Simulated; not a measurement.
# Si on a two-dimensional sheet of Ge of the honeycomb type: a line through an energy map, part 2 of 4

Aim: follow the energy of Si on a two-dimensional sheet of Ge of the honeycomb type (2 atoms of substrate and one adsorbate in a 1 × 1 cell) along one coordinate, position of Si3 along the second surface vector, from above Ge1, with the other held at position of Si3 along the first surface vector, from above Ge1 = 0.000.

DFT PBE+D3(BJ), scalar-relativistic, plane waves, PAW.

### 5 Grid point (0/9, 4/9) of the map's two axes

input.yaml reads:

```yaml
crystal:
  lattice:
    - [4.0226895335, 0.0, 0.0]
    - [-2.0113447668, 3.4837513276, 0.0]
    - [0.0, 0.0, 17.7842610211]
  atoms:
    - { symbol: Ge, position: [0.3333333333, 0.6666666667, 0.2633936274] }
    - { symbol: Ge, position: [0.6666666667, 0.3333333333, 0.2249179764] }
    - { symbol: Si, position: [0.3333333333, 1.1111111111, 0.4377050591], spin: 2.0 }
basis:
  ecutwfc: 420
kpoints:
  mp_grid: { grid: [9, 9, 1] }
hamiltonian:
  xc: pbe
  pseudopotentials: { kind: paw, paw: { folder: soft_1 } }
  dispersion: d3bj
scf:
  occupations: { method: gaussian, width: 0.1 }
output:
  forces: true
  eigenvalues: true
  populations: true
  write_density: true
  write_potential: true
  elf: true
  volumetric_format: npy
magnetization:
  spin_polarized: true
efield:
  axis: 3
  dipole_correction: true
  ramp_width: 0.04
```

Started as:

```sh
$ dft run input.yaml --threads 1 --pin off --max-ram 3072MiB --backend cpu --events-out ev --progress --plain --runs-dir out
```

Log:

```text
Warning: RAYON_NUM_THREADS=1 ignored (pool sized by the plan → 1); use --threads N
Engine: dft, x86_64-unknown-linux-gnu
Pseudopotentials: kind: paw
Pseudopotential: Ge, paw, valence charge 14, recommended cutoff 420 eV (normal), <dir>
Pseudopotential: Si, paw, valence charge 4, recommended cutoff 420 eV (normal), <dir>
Functional definition: PBE
  parameter kappa = 0.804
  parameter beta = 0.06672455060314922
  exchange = pbe_x(kappa = kappa, mu = beta*pi^2/3)
  correlation = pbe_c(beta = beta)
Crystal: 3 atoms, lattice volume = 249.230 Å³
Basis set: ecut = 420 eV, 4895 PW (Γ), exchange–correlation on 54×54×240 points (8 copies of the dense FFT grid, shifted against one another)
Bands: 21, of which v1, the nominal top of the filled ones, is band 16 counted from 1 (15 counted from 0)
Symmetry: 1 space group operations
k-points: 41 of 81 (time reversal used)
Non-local potential: Ge, projectors of the file, l = 0: 2, l = 1: 2, l = 2: 3, l = 3: 1
Non-local potential: Si, projectors of the file, l = 0: 2, l = 1: 2, l = 2: 1
PAW form: soft (Blöchl's): semilocal exchange-correlation on the pseudo side does not see the compensation charge
PAW one-centre angular grid: Ge, 590 points (default); XC on 64 Gauss nodes
PAW one-centre angular grid: Si, 110 points (default); XC on 64 Gauss nodes
Starting moments: Σ|m| = 2 μB on 1 of 3 sites
Initial wavefunctions: pseudopotential atomic-orbital guess
Functional: x = pbe(κ = 0.804, μ = 0.2195149727645171), c = pbe(β = 0.06672455060314922)
SCF iter   1: F=—  HF=-9222.350607 eV  |F-HF|=—  |Δ(HF+E_count)|=         —  Δρ=1.28e-2 (↑1.28e-2 ↓8.27e-3)  dr2=3.34e0  dr2_m=1.24e-1  M=1.085 μB ∫|m|=1.128 μB  β_m=0.30  ethr=3.10e-3  p=0.000 e·Å  D=5.69e-7 V/Å  ΔV_dip=-0.00 eV  dr2_dipole=8.84e-1  V_vac-E_F(+/−)=4.92/4.92 eV  ⟨swp⟩=7.4  Hψ=9419  notcnv=0
efield: sawtooth ramp at fractional position 0.8113 (placed from the atoms, in the widest stretch of the axis that holds none; the zero of the levels goes with the place), width 0.0400; the density the first Hamiltonian is built on has a dipole p = 0.000 e·Å; the dipole correction subtracts the counter field D = 5.69e-7 V/Å, which shifts the + side's vacuum level by -0.00 eV against the − side's; the planar-averaged density in the ramp window peaks in size at 5.4e-7 e/Å³
preconditioner: auto → LDOS  [metal: Δε(μ)=0.018 eV  Ē_g=7.167 eV  σ=0.100 eV  W_gap=0.10  n_scr=40 (ndim 8)  ℏωp=8.1 eV  f_vac=0.561  D(μ)=2.61/eV (n_scr^D=6)]
spin=Collinear: LDOS preconditioning applied to the charge; magnetization (m = ρ↑ − ρ↓) channel mixes plain (no charge-response kernel on spin).
SCF iter   2: F=—  HF=-9222.293514 eV  |F-HF|=—  |Δ(HF+E_count)|=   5.71e-2  Δρ=9.66e-3 (↑9.66e-3 ↓5.98e-3)  dr2=1.85e0  dr2_m=7.34e-2  M=0.984 μB ∫|m|=1.030 μB  β_m=0.30  ethr=3.10e-3  p=-0.002 e·Å  D=-1.27e-3 V/Å  ΔV_dip=0.02 eV  dr2_dipole=5.03e-1  V_vac-E_F(+/−)=4.78/4.75 eV  ⟨swp⟩=1.3  Hψ=2415  notcnv=0  defer=2  κ⁻¹=1.0e0(r=1)
SCF iter   3: F=—  HF=-9222.190833 eV  |F-HF|=—  |Δ(HF+E_count)|=   1.03e-1  Δρ=4.95e-3 (↑4.95e-3 ↓4.52e-3)  dr2=4.27e-2  dr2_m=4.34e-2  M=0.868 μB ∫|m|=0.940 μB  β_m=0.30  ethr=3.10e-3  p=-0.005 e·Å  D=-3.63e-3 V/Å  ΔV_dip=0.06 eV  dr2_dipole=1.17e-3  V_vac-E_F(+/−)=4.42/4.36 eV  ⟨swp⟩=2.9  Hψ=2761  notcnv=0  defer=9  κ⁻¹=1.2e-3(r=2)
SCF iter   4: F=—  HF=-9222.236663 eV  |F-HF|=—  |Δ(HF+E_count)|=   4.58e-2  Δρ=4.02e-3 (↑4.02e-3 ↓3.45e-3)  dr2=1.43e-2  dr2_m=3.04e-2  M=0.780 μB ∫|m|=0.837 μB  β_m=0.30  ethr=1.34e-4  p=-0.004 e·Å  D=-2.76e-3 V/Å  ΔV_dip=0.05 eV  dr2_dipole=1.47e-3  V_vac-E_F(+/−)=4.35/4.30 eV  ⟨swp⟩=3.1  Hψ=3968  notcnv=0  defer=38  κ⁻¹=4.8e-4(r=3)
SCF iter   5: F=—  HF=-9222.270284 eV  |F-HF|=—  |Δ(HF+E_count)|=   3.36e-2  Δρ=3.24e-3 (↑3.24e-3 ↓2.75e-3)  dr2=6.24e-3  dr2_m=1.98e-2  M=0.729 μB ∫|m|=0.772 μB  β_m=0.30  ethr=4.47e-5  p=-0.003 e·Å  D=-2.49e-3 V/Å  ΔV_dip=0.04 eV  dr2_dipole=3.40e-4  V_vac-E_F(+/−)=4.30/4.25 eV  ⟨swp⟩=1.8  Hψ=1939  notcnv=0  defer=38  κ⁻¹=7.3e-5(r=4)
SCF iter   6: F=—  HF=-9222.292565 eV  |F-HF|=—  |Δ(HF+E_count)|=   2.23e-2  Δρ=2.51e-3 (↑2.51e-3 ↓2.24e-3)  dr2=1.47e-3  dr2_m=1.28e-2  M=0.689 μB ∫|m|=0.723 μB  β_m=0.30  ethr=1.95e-5  p=-0.004 e·Å  D=-2.86e-3 V/Å  ΔV_dip=0.05 eV  dr2_dipole=2.19e-6  V_vac-E_F(+/−)=4.26/4.21 eV  ⟨swp⟩=2.3  Hψ=2349  notcnv=0  defer=38  κ⁻¹=2.7e-5(r=5)
SCF iter   7: F=—  HF=-9222.307824 eV  |F-HF|=—  |Δ(HF+E_count)|=   1.53e-2  Δρ=2.03e-3 (↑2.03e-3 ↓1.90e-3)  dr2=3.90e-4  dr2_m=8.79e-3  M=0.638 μB ∫|m|=0.671 μB  β_m=0.30  ethr=4.58e-6  p=-0.004 e·Å  D=-3.24e-3 V/Å  ΔV_dip=0.06 eV  dr2_dipole=3.04e-7  V_vac-E_F(+/−)=4.26/4.20 eV  ⟨swp⟩=2.0  Hψ=2063  notcnv=0  defer=38  κ⁻¹=8.8e-6(r=6)
SCF iter   8: F=—  HF=-9222.318641 eV  |F-HF|=—  |Δ(HF+E_count)|=   1.08e-2  Δρ=1.72e-3 (↑1.72e-3 ↓1.64e-3)  dr2=4.99e-4  dr2_m=6.40e-3  M=0.587 μB ∫|m|=0.620 μB  β_m=1.01  ethr=1.22e-6  p=-0.005 e·Å  D=-3.47e-3 V/Å  ΔV_dip=0.06 eV  dr2_dipole=4.51e-8  V_vac-E_F(+/−)=4.27/4.20 eV  ⟨swp⟩=2.1  Hψ=2402  notcnv=0  defer=34
Mixer restart at iter 8: flushing history
spin-set hold released at iteration 8 (site moments contracting): the magnetisation degrees of freedom join the quasi-Newton model from the next iteration; the mixer history was flushed
SCF iter   9: F=—  HF=-9222.341343 eV  |F-HF|=—  |Δ(HF+E_count)|=   2.27e-2  Δρ=9.66e-4 (↑9.66e-4 ↓8.99e-4)  dr2=3.17e-3  dr2_m=1.67e-3  M=0.445 μB ∫|m|=0.475 μB  β_m=0.49  ethr=1.22e-6  p=-0.005 e·Å  D=-3.51e-3 V/Å  ΔV_dip=0.06 eV  dr2_dipole=1.88e-4  V_vac-E_F(+/−)=4.29/4.23 eV  ⟨swp⟩=3.0  Hψ=2593  notcnv=0  defer=32
density mixer auto → msr1: a metal under ldos (density of states about μ 1.09 of a free-electron gas's, 40 screened modes)
[... 12 lines left out ...]
SCF iter  22: F=-9222.350070 eV  HF=-9222.350075 eV  |F-HF|=5.62e-6  |Δ(HF+E_count)|=   6.82e-6  Δρ=3.47e-5 (↑2.84e-5 ↓3.47e-5)  dr2=1.58e-5  dr2_m=1.86e-7  M=-0.000 μB ∫|m|=0.003 μB  β_m=0.90  ethr=2.09e-9  p=-0.002 e·Å  D=-1.72e-3 V/Å  ΔV_dip=0.03 eV  dr2_dipole=1.76e-9  V_vac-E_F(+/−)=4.24/4.21 eV  ⟨swp⟩=4.3  Hψ=3848  notcnv=0  defer=31
SCF iter  23: F=-9222.350069 eV  HF=-9222.350075 eV  |F-HF|=6.33e-6  |Δ(HF+E_count)|=   2.82e-7  Δρ=3.27e-5 (↑3.13e-5 ↓3.27e-5)  dr2=1.68e-5  dr2_m=1.42e-7  M=-0.007 μB ∫|m|=0.007 μB  β_m=0.95  ethr=2.09e-9  p=-0.002 e·Å  D=-1.70e-3 V/Å  ΔV_dip=0.03 eV  dr2_dipole=6.09e-10  V_vac-E_F(+/−)=4.24/4.21 eV  ⟨swp⟩=3.0  Hψ=2586  notcnv=0  defer=31
SCF iter  24: F=-9222.350072 eV  HF=-9222.350074 eV  |F-HF|=1.59e-6  |Δ(HF+E_count)|=   1.69e-6  Δρ=1.86e-5 (↑1.86e-5 ↓1.71e-5)  dr2=4.93e-6  dr2_m=7.84e-8  M=-0.004 μB ∫|m|=0.004 μB  β_m=0.97  ethr=2.09e-9  p=-0.002 e·Å  D=-1.78e-3 V/Å  ΔV_dip=0.03 eV  dr2_dipole=8.97e-10  V_vac-E_F(+/−)=4.24/4.21 eV  ⟨swp⟩=3.2  Hψ=2818  notcnv=0  defer=31
SCF iter  25: F=-9222.350072 eV  HF=-9222.350073 eV  |F-HF|=2.49e-7  |Δ(HF+E_count)|=   1.18e-6  Δρ=9.49e-6 (↑7.17e-6 ↓9.49e-6)  dr2=5.87e-7  dr2_m=6.85e-8  M=0.005 μB ∫|m|=0.005 μB  β_m=0.82  ethr=2.09e-9  p=-0.003 e·Å  D=-1.89e-3 V/Å  ΔV_dip=0.03 eV  dr2_dipole=2.00e-8  V_vac-E_F(+/−)=4.25/4.21 eV  ⟨swp⟩=3.0  Hψ=3396  notcnv=0  defer=31
SCF iter  26: F=-9222.350073 eV  HF=-9222.350073 eV  |F-HF|=5.63e-8  |Δ(HF+E_count)|=   4.63e-7  Δρ=3.53e-6 (↑3.38e-6 ↓3.53e-6)  dr2=4.03e-8  dr2_m=1.90e-8  M=0.004 μB ∫|m|=0.004 μB  β_m=0.91  ethr=3.13e-10  p=-0.003 e·Å  D=-1.89e-3 V/Å  ΔV_dip=0.03 eV  dr2_dipole=6.30e-10  V_vac-E_F(+/−)=4.25/4.21 eV  ⟨swp⟩=11.6  Hψ=12856  notcnv=0
SCF iter  27: F=-9222.350073 eV  HF=-9222.350073 eV  |F-HF|=1.15e-8  |Δ(HF+E_count)|=   3.86e-7  Δρ=2.01e-6 (↑1.95e-6 ↓2.01e-6)  dr2=4.91e-8  dr2_m=2.40e-9  M=0.001 μB ∫|m|=0.001 μB  β_m=0.86  ethr=1.26e-10  p=-0.003 e·Å  D=-1.88e-3 V/Å  ΔV_dip=0.03 eV  dr2_dipole=4.63e-10  V_vac-E_F(+/−)=4.25/4.21 eV  ⟨swp⟩=11.5  Hψ=11895  notcnv=0
SCF iter  28: F=-9222.350073 eV  HF=-9222.350073 eV  |F-HF|=4.60e-9  |Δ(HF+E_count)|=   1.30e-8  Δρ=1.25e-6 (↑1.13e-6 ↓1.25e-6)  dr2=1.67e-8  dr2_m=1.16e-9  M=0.000 μB ∫|m|=0.001 μB  β_m=0.93  ethr=1.26e-10  p=-0.003 e·Å  D=-1.88e-3 V/Å  ΔV_dip=0.03 eV  dr2_dipole=9.01e-13  V_vac-E_F(+/−)=4.25/4.21 eV  ⟨swp⟩=8.5  Hψ=9707  notcnv=0
SCF iter  29: F=-9222.350073 eV  HF=-9222.350073 eV  |F-HF|=8.28e-10  |Δ(HF+E_count)|=   5.10e-9  Δρ=5.81e-7 (↑4.56e-7 ↓5.81e-7)  dr2=7.26e-10  dr2_m=5.15e-10  M=0.000 μB ∫|m|=0.000 μB  β_m=0.90  ethr=5.23e-11  p=-0.003 e·Å  D=-1.89e-3 V/Å  ΔV_dip=0.03 eV  dr2_dipole=3.21e-11  V_vac-E_F(+/−)=4.25/4.21 eV  ⟨swp⟩=8.4  Hψ=9713  notcnv=0
SCF iter  30: F=-9222.350073 eV  HF=-9222.350073 eV  |F-HF|=2.69e-10  |Δ(HF+E_count)|=   6.35e-9  Δρ=2.43e-7 (↑2.43e-7 ↓2.42e-7)  dr2=1.85e-10  dr2_m=1.14e-10  M=0.000 μB ∫|m|=0.000 μB  β_m=0.88  ethr=2.27e-12  p=-0.003 e·Å  D=-1.89e-3 V/Å  ΔV_dip=0.03 eV  dr2_dipole=2.78e-11  V_vac-E_F(+/−)=4.25/4.21 eV  ⟨swp⟩=8.9  Hψ=9678  notcnv=0
SCF iter  31: F=-9222.350073 eV  HF=-9222.350073 eV  |F-HF|=9.28e-11  |Δ(HF+E_count)|=   1.02e-9  Δρ=1.23e-7 (↑1.23e-7 ↓1.15e-7)  dr2=2.21e-11  dr2_m=2.92e-11  M=-0.000 μB ∫|m|=0.000 μB  ethr=1.00e-12  p=-0.003 e·Å  D=-1.89e-3 V/Å  ΔV_dip=0.03 eV  dr2_dipole=1.85e-12  V_vac-E_F(+/−)=4.25/4.21 eV  ⟨swp⟩=8.3  Hψ=8846  notcnv=0
SCF 1 converged in 31 iterations: F = -9222.350073 eV  dr2 = 2.21e-11
at 1 of the mixer's solves, the last at iteration 20, it left a direction of its history that read negative out of its fit and stepped the other way along it
WARN: the starting moments were not kept: the SCF closed with an absolute magnetisation of 4.7e-5 μB, where they sum to 2 μB in size (1 site). That is at most 0.1 of that sum. Measured as dr2_m measures the in/out step, that magnetisation stands 2.3e-10 eV from none, at or under the dr2_threshold of 1.0e-7 eV: it is no larger than a step whose dr2_m would equal this threshold. The system may hold no moment; this SCF shows only that its start led to no more than that. To try another start: raise the starting moments (crystal.atoms[].spin, magnetization.per_species, magnetization.initial_magnetization, or on a non-collinear deck that types none of these the spinor_matrix: blocks that start its atoms; where the total moment is fixed, keep their sum and leave initial_magnetization as it is; typed ones take the place of any that the run laid by itself, positive ones on a crystal's lanthanoids without a Hubbard term where scf.initial_density.shell_occupations: [] is typed) or, if the notice of its spin-set hold's release reads "site moments contracting" or "site moments show no strong build", lengthen the hold (scf.mixing.spin_hold: { on: { confirm: 4 } }). Each may lead to a state that holds a moment. A second SCF, from the converged charge density, with the starting moments and any scf.initial_density.shell_occupations laid on it anew, would have followed, and was not run: the deck does not ask for one (magnetization.retry_lost_moments is false, the default). To let it run, set magnetization.retry_lost_moments: true and run the deck again, where that key's refused combinations let it; where memory then withholds it, that run's warning says so.
WARN: The output density's exchange-correlation potential varies sharply where the density is thin. Do not read a vacuum level from v_tot or v_xc, or from such a field of the output density. On a cell that repeats whose density bears no net charge and no dipole along the vacuum's axis use v_es (v_loc + v_h of the components); under efield.dipole_correction with no amplitude use v_es + v_field, which holds any external_charges[].barrier, or the levels of the report's work_function block, which leave it out; under a non-zero efield.amplitude the vacuum is tilted and has no level; on a cell that repeats and bears such a dipole with no correction it is tilted too, and efield.dipole_correction with no amplitude gives each side of its ramp a level where efield: is served; in a cell that repeats whose density bears a net charge (total_charge, or a fill off its count) it is curved and has none; of a slab under crystal.periodic whose density bears no net charge use v_es, which has a level on each side, short of where the two are joined; of another it falls or rises all the way out and has none; of a slab beside external_charges read slab_vacuum_level instead, which it has where they leave it neutral. The grid or the basis barely resolves most such structure, and the values can differ between equally converged runs; as a rule a tighter scf.convergence.dr2_threshold does not remove it. Where the density itself ripples (under the LDA too) a higher basis.ecutwfc lessens it. The files hold the spikes' plane waves up to the density's cutoff. Files: v_tot_of_output_density and the like, and their columns of v_z.tsv (output.write_potential); v_xc_of_output_density and the like, and their columns of v_comp_z.tsv (output.write_potential_components). Measured: with its Gaussian average of σ = 0.25 Å subtracted twice, the exchange-correlation potential is over 0.1 eV at 21 of the grid points where the equally averaged density (valence and model cores) is under 1e-3 e/Å³, and 0.182 eV at the most among them, at an averaged density of 3.9e-8 e/Å³. The input density's (outcome.potential() and, of a run that writes arrays, v_tot and v_xc) is over 0.1 eV, so measured, at 2 points of its own thin density, 0.147 eV at the most. See output.write_potential in the manual, Limitations
SCF converged after 31 iterations
Magnetization: -0.0000 μB (16.0000 up, 16.0000 down)
Absolute magnetization: 0.0000 μB (∫|ρ↑−ρ↓|, with the PAW one-centre terms)
Spin contamination: 0.0000 ħ² per cell (⟨S²⟩ above its minimum at these occupations)
Per-site moments (μB) at R_I (Å): [(4.853721964906857e-7, 0.9987461980269557), (-1.2516608503778755e-6, 0.9987461980269557), (-1.9164415756055327e-5, 1.4761766857234726)]
Free energy (F): -9222.350073 eV
Harris-Foulkes:  -9222.350073 eV  (|F-HF|=9.28e-11)
Internal energy: -9222.338221 eV  (E = F + TS)
E sigma→0 (E₀):  -9222.344147 eV
Entropy (-TS):   -0.011853 eV (-3.951 meV/atom)
Fermi energy:    -1.026496 eV
Dipole field:    D = -0.001891 V/Å  (p = -0.002605 e·Å, saw-weighted, corrected)
Work function:   Φ+ = 4.2468 eV   Φ− = 4.2132 eV
Levels:          The Fermi level and band energies are counted from a zero that moves with the ramp; work functions are not
--- Per-component energies (eV) ---
  E_band       = -580.953688
  E_kinetic    = 214.621423
  E_local      = -16711.431593  (includes V_loc(G=0)·N_el)
  E_nonlocal   = 454.450958
  E_hartree    = 8103.611394
  E_xc         = -193.907194
  E_vxc        = -169.589504  (∫ρ·V_xc dr)
  E_paw        = -4532.794830  (= ΣΔE_a)
  E_vpaw       = -576.160037  (= ΣTr[D̂ρ^β])
  E_aug_tail   = 0.000080  (compensation charges beyond the density's cutoff)
  E_efield     = 0.000002  (sawtooth field / dipole correction)
  E_vefield    = -0.067761  (∫n·V_field dr)
  E_ewald      = 3443.747995
  E_disp       = -0.636455  (pairwise vdW)
  E_smearing   = -0.011853  (= −TS)
  E_closure    = 0.000000  (closes the sum)
  Σ components = -9222.350073   (vs F -9222.350073, Δ=0.00e0)
--- Forces (eV/Å), atoms counted from 1 ---
  atom   1  Ge    -0.13867494     0.10550828     0.90975057
  atom   2  Ge    -0.05758044    -0.11463253     0.04817210
  atom   3  Si     0.19625543     0.00912436    -0.95792400
  max |Σ_I F_I| component: 1.33e-6 eV/Å
--- Band table (eV; the first three rows and the last of 82) ---
  k-point 0 ↑: bands = ["-25.7732", "-25.7669", "-25.7208", "-25.7148", "-25.7127", "-25.6304", "-25.5318", "-25.5236", "-25.4980", "-25.4906", "-12.5850", "-8.3154", "-4.8081", "-1.7337", "-1.7113", "-1.4670", "-0.4726", "1.2406", "1.3005", "1.8264", "2.6202"]
  k-point 1 ↑: bands = ["-25.7789", "-25.7722", "-25.7256", "-25.7132", "-25.6981", "-25.6247", "-25.5441", "-25.5371", "-25.4882", "-25.4791", "-12.4488", "-8.2216", "-4.9088", "-3.0209", "-1.9861", "-1.1284", "0.4884", "0.6108", "1.1540", "1.9376", "2.5823"]
  k-point 2 ↑: bands = ["-25.7872", "-25.7807", "-25.7374", "-25.6999", "-25.6836", "-25.6087", "-25.5633", "-25.5563", "-25.4786", "-25.4609", "-12.0458", "-7.9612", "-5.8079", "-3.5766", "-2.5213", "-0.9064", "-0.5375", "0.5447", "1.0119", "1.7899", "3.1666"]
  k-point 40 ↓: bands = ["-25.8016", "-25.7798", "-25.7572", "-25.6855", "-25.6699", "-25.5955", "-25.5770", "-25.5599", "-25.4898", "-25.4333", "-10.9361", "-8.0305", "-7.3627", "-3.7782", "-2.8137", "-1.8893", "-0.5809", "-0.1164", "0.4766", "1.5965", "3.7588"]
--- Löwdin populations: 3 sites ---
  site symbol       q [e]    m [muB]
     0     Ge     13.9739     0.0000
     1     Ge     13.9649    -0.0000
     2     Si      3.9794    -0.0000
  spilling = 0.002554 (of n_electrons = 32.000000)
```

Wall time 55 s (1 thread of AMD EPYC 9R45 (Zen 5), shared host); peak memory 0.65 GiB.

This gives work function 4.25 eV (top face), 4.21 eV (bottom face).

Site by site:

| atom | Löwdin electrons |
| --- | --- |
| Ge1 | 13.97 |
| Ge2 | 13.96 |
| Si3 | 3.98 |

Density in a lattice plane of the grid's cell (edges 4.02 and 17.78 Å, at 0.333 of the third edge), which holds Ge and Si.

Ten even steps from ' ' (0.00 e/Å³) to '@' (27.83 e/Å³):
```
            
            
            
            
            
            
            
            
            
            
            
            
            
            
        @@  
            
            
            
            
            
```
Columns run along the first of these edges and rows up along the second, over one cell in 6 and 20 even steps from the bottom left corner. Atoms in the plane (fractional): Ge at (0.67, 0.26), Si at (0.11, 0.44).

ELF in the same plane.

Values, 12 rows by 6 columns:
```
0.00 0.00 0.00 0.00 0.00 0.00
0.00 0.00 0.00 0.00 0.00 0.00
0.00 0.00 0.00 0.00 0.00 0.00
0.00 0.00 0.00 0.00 0.00 0.00
0.03 0.03 0.02 0.01 0.01 0.02
0.82 0.83 0.73 0.26 0.15 0.59
0.75 0.71 0.87 0.43 0.23 0.80
0.28 0.18 0.21 0.48 0.55 0.50
0.59 0.38 0.60 0.40 0.30 0.40
0.44 0.54 0.41 0.22 0.20 0.25
0.03 0.05 0.03 0.01 0.01 0.01
0.00 0.00 0.00 0.00 0.00 0.00
```
Columns run along the first of these edges and rows up along the second, over one cell in 6 and 12 even steps from the bottom left corner. Atoms in the plane (fractional): Ge at (0.67, 0.26), Si at (0.11, 0.44).

Both are smooth fields of the valence electrons: close to the nuclei they are not physical.

Maxima of ELF outside the ion cores: 0.92 beside Si, off the lines to its neighbours, 1.0 Å from Si; 0.75 on the Ge–Ge line, 1.2 Å from Ge; 0.73 beside Ge, off the lines to its neighbours, 1.4 Å from Ge.

[end of part 2 of 4]
